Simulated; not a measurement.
Task: a rigid scan of one bond length of C2H3AsO, SMILES OC1=C[AsH]1, with the program's Python interface. Give the script and its output. Level of theory (for the species named): Hartree-Fock, def2-SVP basis, multiplicity 1.

```xyz
7

O    -1.6865    0.3705    0.1251
C    -0.4424   -0.0827    0.0795
C     0.7160   -0.4543    0.8260
As    1.0095   -0.6751   -0.9642
H    -2.2508    0.5283   -0.7655
H     1.2164   -0.5261    1.8096
H     1.4991    0.7713   -1.1563
```

`scan_c2h3aso.py`
```python
"""Potential curve of C2H3AsO along one bond."""

import dft
import numpy as np

GEOMETRY = """
O    -1.68650    0.37050    0.12510
C    -0.44240   -0.08270    0.07950
C     0.71600   -0.45430    0.82600
As    1.00950   -0.67510   -0.96420
H    -2.25080    0.52830   -0.76550
H     1.21640   -0.52610    1.80960
H     1.49910    0.77130   -1.15630
"""

molecule = dft.Crystal.molecule()
for line in GEOMETRY.strip().splitlines():
    symbol, *xyz = line.split()
    molecule = molecule.atom(symbol, [float(v) for v in xyz])

symbols = [site.symbol for site in molecule.cartesian_sites]
start = np.array([site.position_ang for site in molecule.cartesian_sites])
axis = (start[5] - start[2]) / np.linalg.norm(start[5] - start[2])
moving = [5]
lengths, energies = [0.94, 1.02, 1.11, 1.22, 1.38, 1.66, 1.99, 2.43], []
for length in lengths:
    xyz = start.copy()
    xyz[moving] += (length - np.linalg.norm(start[5] - start[2])) * axis
    point = dft.Crystal.molecule()
    for symbol, place in zip(symbols, xyz):
        point = point.atom(symbol, place.tolist())
    calculation = (
        point.calculation()
        .basis(gaussian="def2-SVP")
        .functional("hf")
        .spin("collinear")
    )
    summary = calculation.run(threads=1, pin="off").report
    energies.append(summary["free_energy_ev"])
    print(f"r = {length:6.3f} A  E = {energies[-1]:.5f} eV  <S^2> = {abs(summary['mean_field']['state']['spin_squared']):.3f}")

print("energy above the lowest point (eV):", [round(e - min(energies), 3) for e in energies])
```

```console
$ python scan_c2h3aso.py
r =  0.940 A  E = -64925.84621 eV  <S^2> = 0.187
r =  1.020 A  E = -64926.26537 eV  <S^2> = 0.188
r =  1.110 A  E = -64926.31883 eV  <S^2> = 0.191
r =  1.220 A  E = -64926.02469 eV  <S^2> = 0.199
r =  1.380 A  E = -64925.24943 eV  <S^2> = 0.222
r =  1.660 A  E = -64923.71804 eV  <S^2> = 0.519
r =  1.990 A  E = -64922.81180 eV  <S^2> = 1.096
r =  2.430 A  E = -64922.49938 eV  <S^2> = 1.341
energy above the lowest point (eV): [0.473, 0.053, 0.0, 0.294, 1.069, 2.601, 3.507, 3.819]
```

Total energies depend on the basis set; only differences at equal settings carry meaning. The rest of the molecule is held rigid at a force-field or estimated start geometry, and the basis set is modest; single-reference methods fail as a bond breaks. The expectation value of S² is noticeably off S(S+1) in at least one run, so that state is spin-contaminated. Hartree-Fock leaves correlation out, so bond, atomisation and ionisation energies come out well too low. Hardware and time: 60 s on 1 thread of Arm Neoverse V1, on a shared host, peak memory 0.34 GiB.

(Lines on the test bed's own set-up are left out of the output.)
